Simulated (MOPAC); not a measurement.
# MNDOD run of AlSi2NH8S (SMILES N[SiH2][AlH][SiH2]S)

Aim: the adiabatic ionisation energy of AlSi2NH8S at MNDOD, from 2 runs. 

The calculation is run with MOPAC 23.2.5.

3 further runs of the same task are left out: 1 that didn't finish, 2 set aside as unsound or not needed.

### Step 1. The system as given

AlSi2NH8S has 13 atoms, charge 0, and is taken as a singlet. As SMILES, `N[SiH2][AlH][SiH2]S`. All atoms were displaced at random from a relaxed shape. The run starts from this shape.

Bond lengths: N1–Si2 1.720 Å, Si2–Al3 2.457 Å, Al3–Si4 2.390 Å, Si4–S5 2.281 Å, N1–H6 1.019 Å, N1–H7 1.021 Å, Si2–H8 1.504 Å, Si2–H9 1.545 Å, Al3–H10 1.603 Å, Si4–H11 1.483 Å, Si4–H12 1.497 Å, S5–H13 1.353 Å. Some angles: N1–Si2–Al3 112.5°, Si2–Al3–Si4 112.2°, Al3–Si4–S5 64.5°, N1–Si2–H8 107.1°, N1–Si2–H9 113.8°, Al3–Si2–H8 113.8°, Al3–Si2–H9 105.7°, Si2–N1–H6 121.5°, Si2–N1–H7 119.1°, Si2–Al3–H10 130.2°.

### Step 2. A structure relaxation at MNDOD

Input file mol.mop:

```
DISP GNORM=0.05 CYCLES=300 BONDS GRADIENTS MNDOD AUX(PRECISION=9) THREADS=1
MNDOD optimise

N     -0.594310     2.483720     1.230881
Si    -0.973269     1.193743     0.157974
Al     0.004260    -0.942988     0.875985
Si     0.265964    -2.473495    -0.940673
S      2.069801    -1.146910    -0.504442
H      0.317502     2.551522     1.680942
H     -0.964952     3.415516     1.038325
H     -2.470758     1.159644     0.018518
H     -0.473897     1.416051    -1.286955
H      0.376661    -1.469084     2.343844
H     -0.026133    -2.271677    -2.381002
H      0.875698    -3.834590    -0.809001
H      1.666533    -0.175141    -1.355826
```

Started as:

```console
$ mopac mol.mop
```

mol.out:

```text
MOPAC v23.2.5
MNDOD CALCULATION RESULTS
[...]
 *  GNORM      - EXIT WHEN GRADIENT NORM DROPS BELOW 0.050
[...]
           Empirical Formula: H8 N Si2 Al S  =    13 atoms
      MOLECULAR POINT GROUP   :   C1
[...]
 CYCLE:     1 TIME:   0.008 TIME LEFT:  2.00D  GRAD.:   120.353 HEAT: -2.281621
[...]
 CYCLE:   118 TIME:   0.008 TIME LEFT:  2.00D  GRAD.:     0.033 HEAT: -25.15424
[...]
     SCF FIELD WAS ACHIEVED
[...]
                              SUM =        -25.15424 KCAL/MOL = FINAL HEAT OF FORMATION
          TOTAL ENERGY            =       -732.37039 EV
          ELECTRONIC ENERGY       =      -2541.30185 EV
          CORE-CORE REPULSION     =       1808.93146 EV
          COSMO AREA              =        173.29 SQUARE ANGSTROMS
          COSMO VOLUME            =        181.78 CUBIC ANGSTROMS
          GRADIENT NORM           =          0.03255          =       0.00903 PER ATOM
          IONIZATION POTENTIAL    =          9.636400 EV
          HOMO LUMO ENERGIES (EV) =         -9.636 -0.035
          NO. OF FILLED LEVELS    =         15
          MOLECULAR WEIGHT        =        137.2824         POINT GROUP:  C1
[...]
              NET ATOMIC CHARGES AND DIPOLE CONTRIBUTIONS
  ATOM NO.   TYPE          CHARGE      No. of ELECS.   s-Pop       p-Pop       d-Pop
    1          N          -0.531310        5.5313     1.50705     4.02426
    2         Si           0.668590        3.3314     1.06802     1.97802     0.28536
    3         Al           0.188373        2.8116     0.92820     1.62610     0.25733
    4         Si           0.427403        3.5726     1.20515     2.14765     0.21979
    5          S          -0.022552        6.0226     1.60276     4.37973     0.04006
    6          H           0.166712        0.8333     0.83329
    7          H           0.168040        0.8320     0.83196
    8          H          -0.239520        1.2395     1.23952
    9          H          -0.266274        1.2663     1.26627
   10          H          -0.241734        1.2417     1.24173
   11          H          -0.187261        1.1873     1.18726
   12          H          -0.194004        1.1940     1.19400
[...]
 DIPOLE           X         Y         Z       TOTAL
 POINT-CHG.     1.709     0.489     0.068     1.778
 HYBRID         0.410     0.985    -1.290     1.674
 SUM            2.118     1.474    -1.222     2.856
[...]
 * JOB ENDED NORMALLY *
[...]
```

It took 0.81 s on 1 thread of Arm Neoverse V2, shared host.

Steps, from the record of the run:

```tsv
step	energy from the first frame kept (eV)	largest force (eV/Å)
0	0.0000	3.0427
5	-0.7373	1.0565
10	-0.8812	0.3338
15	-0.9138	0.2782
20	-0.9341	0.1553
25	-0.9520	0.1805
30	-0.9642	0.1012
35	-0.9735	0.0644
40	-0.9810	0.0499
45	-0.9843	0.0420
50	-0.9863	0.0350
55	-0.9875	0.0209
60	-0.9887	0.0264
65	-0.9892	0.0137
70	-0.9894	0.0202
75	-0.9898	0.0444
80	-0.9902	0.0205
85	-0.9906	0.0185
90	-0.9909	0.0234
95	-0.9912	0.0173
100	-0.9914	0.0134
105	-0.9918	0.0109
110	-0.9919	0.0025
115	-0.9919	0.0023
117	-0.9919	0.0008
```

After the run. Bond lengths: N1–Si2 1.770 Å, Si2–Al3 2.269 Å, Al3–Si4 2.281 Å, Al3–S5 2.389 Å, Si4–S5 2.222 Å, N1–H6 1.003 Å, N1–H7 1.003 Å, Si2–H8 1.437 Å, Si2–H9 1.449 Å, Al3–H10 1.448 Å, Si4–H11 1.429 Å, Si4–H12 1.423 Å, S5–H13 1.340 Å. Some angles: N1–Si2–Al3 115.3°, Si2–Al3–Si4 100.8°, Si2–Al3–S5 108.3°, Si4–Al3–S5 56.8°, Al3–Si4–S5 64.1°, Al3–S5–Si4 59.2°, N1–Si2–H8 107.7°, N1–Si2–H9 113.2°, Al3–Si2–H8 109.3°, Al3–Si2–H9 105.9°.

### Step 3. The doublet cation: a structure relaxation at MNDOD

Input file alh8nssi2.mop:

```
MNDOD GNORM=0.05 CYCLES=300 CHARGE=1 DISP UHF AUX(PRECISION=9) THREADS=1
job AlH8NSSi2

N -0.760165 1 2.436416 1 1.155464 1
Si -0.877429 1 0.992369 1 0.138548 1
Al 0.203676 1 -0.840737 1 0.926776 1
Si 0.109741 1 -2.208792 1 -0.896209 1
S 2.081689 1 -1.269760 1 -0.486187 1
H 0.101464 1 2.736328 1 1.571502 1
H -1.374323 1 3.219296 1 1.025934 1
H -2.271175 1 0.685999 1 -0.027185 1
H -0.378798 1 1.199944 1 -1.206565 1
H 0.461226 1 -1.282530 1 2.281588 1
H -0.389581 1 -1.680617 1 -2.126177 1
H 0.318794 1 -3.602260 1 -1.095302 1
H 2.671258 1 -0.478052 1 -1.391722 1
```

Started as:

```console
$ mopac alh8nssi2.mop
```

alh8nssi2.out:

```text
MOPAC v23.2.5
MNDOD CALCULATION RESULTS
[...]
 *  GNORM      - EXIT WHEN GRADIENT NORM DROPS BELOW 0.050
[...]
           Empirical Formula: H8 N Si2 Al S  =    13 atoms
      MOLECULAR POINT GROUP   :   C1
[...]
 CYCLE:     1 TIME:   0.023 TIME LEFT:  2.00D  GRAD.:   110.755 HEAT:  189.9802
[...]
 CYCLE:   216 TIME:   0.008 TIME LEFT:  2.00D  GRAD.:     0.048 HEAT:  154.8213
[...]
     SCF FIELD WAS ACHIEVED
[...]
                              SUM =        154.82131 KCAL/MOL = FINAL HEAT OF FORMATION
          TOTAL ENERGY            =       -724.56606 EV
          ELECTRONIC ENERGY       =      -2512.19800 EV
          CORE-CORE REPULSION     =       1787.63194 EV
          COSMO AREA              =        178.40 SQUARE ANGSTROMS
          COSMO VOLUME            =        187.10 CUBIC ANGSTROMS
          GRADIENT NORM           =          0.04753          =       0.01318 PER ATOM
          IONIZATION POTENTIAL    =         13.507262 EV
          ALPHA SOMO LUMO (EV)    =        -13.507 -4.727
          BETA  SOMO LUMO (EV)    =        -14.129 -5.504
          NO. OF ALPHA ELECTRONS  =         15
          NO. OF BETA  ELECTRONS  =         14
          MOLECULAR WEIGHT        =        137.2824         POINT GROUP:  C1
[...]
              NET ATOMIC CHARGES AND DIPOLE CONTRIBUTIONS
  ATOM NO.   TYPE          CHARGE      No. of ELECS.   s-Pop       p-Pop       d-Pop
    1          N          -0.541234        5.5412     1.48335     4.05788
    2         Si           0.781407        3.2186     1.02393     1.89843     0.29623
    3         Al           0.436227        2.5638     1.00833     1.34419     0.21125
    4         Si           0.798877        3.2011     1.25313     1.76356     0.18444
    5          S           0.074801        5.9252     1.50247     4.38600     0.03672
    6          H           0.214813        0.7852     0.78519
    7          H           0.205790        0.7942     0.79421
    8          H          -0.262990        1.2630     1.26299
    9          H          -0.215294        1.2153     1.21529
   10          H          -0.211885        1.2119     1.21188
   11          H          -0.204641        1.2046     1.20464
   12          H          -0.204664        1.2047     1.20466
[...]
 DIPOLE           X         Y         Z       TOTAL
 POINT-CHG.    -0.087    -2.373     0.364     2.403
 HYBRID         0.528    -0.118    -0.063     0.545
 SUM            0.441    -2.491     0.301     2.548
[...]
                    (S**2)  =    0.751232
[...]
 * JOB ENDED NORMALLY *
[...]
```

It took 2.3 s on 1 thread of Arm Neoverse V2, shared host.

The path in brief:

```tsv
step	energy from the first frame kept (eV)	largest force (eV/Å)
0	0.0000	2.9529
9	-0.7911	0.2854
18	-0.9416	0.3460
27	-1.0636	0.1637
36	-1.1606	0.3387
45	-1.2151	0.2448
54	-1.2823	0.3170
63	-1.3367	0.1003
72	-1.4083	0.1914
81	-1.4435	0.0740
90	-1.4561	0.2498
99	-1.4763	0.1043
108	-1.4913	0.0805
117	-1.5012	0.1687
126	-1.5098	0.1423
135	-1.5135	0.0346
144	-1.5151	0.0237
153	-1.5152	0.0099
162	-1.5175	0.0400
171	-1.5213	0.1065
180	-1.5243	0.0537
189	-1.5245	0.0047
198	-1.5245	0.0129
207	-1.5246	0.0043
215	-1.5246	0.0011
```

After the run. Bond lengths: N1–Si2 1.735 Å, Si2–Al3 2.291 Å, Al3–S5 2.223 Å, Si4–S5 2.198 Å, N1–H6 1.006 Å, N1–H7 1.005 Å, Si2–H8 1.453 Å, Si2–H9 1.428 Å, Al3–H10 1.429 Å, Si4–H11 1.410 Å, Si4–H12 1.405 Å, S5–H13 1.349 Å. Some angles: N1–Si2–Al3 115.9°, Si2–Al3–S5 102.6°, Al3–S5–Si4 115.1°, N1–Si2–H8 116.2°, N1–Si2–H9 112.1°, Al3–Si2–H8 100.2°, Al3–Si2–H9 103.9°, Si2–N1–H6 122.9°, Si2–N1–H7 124.5°, Si2–Al3–H10 144.6°.

### Step 4. Summary of results

At MNDOD:

```
                                                               quantity           value
                                  run 1, MNDOD: total energy at the end    -26.91412 Eh
                                            run 1, MNDOD: dipole moment          2.86 D
                                              run 1, MNDOD: HOMO energy        -9.64 eV
                                              run 1, MNDOD: LUMO energy        -0.04 eV
                                            run 1, MNDOD: HOMO–LUMO gap         9.60 eV
                                        run 1, MNDOD: heat of formation  -25.2 kcal/mol
                                doublet cation: total energy at the end    -26.62731 Eh
                             doublet cation: HOMO energy (over α and β)       -13.51 eV
                             doublet cation: LUMO energy (over α and β)        -5.50 eV
                                      doublet cation: heat of formation  154.8 kcal/mol
                                                   doublet cation: ⟨S²⟩           0.751
adiabatic ionisation energy (to the doublet cation, no zero-point term)        7.804 eV
```

**Reading.** The adiabatic ionisation energy (to the doublet cation, no zero-point term) is 7.80 eV (180 kcal/mol). The second species lost a bond as it relaxed, so this leads to another structure. The optimisation (run 1, MNDOD) took 117 steps and changed the energy by -0.992 eV. The optimisation (doublet cation) took 215 steps and changed the energy by -1.525 eV. Bonds broke or formed on the way.
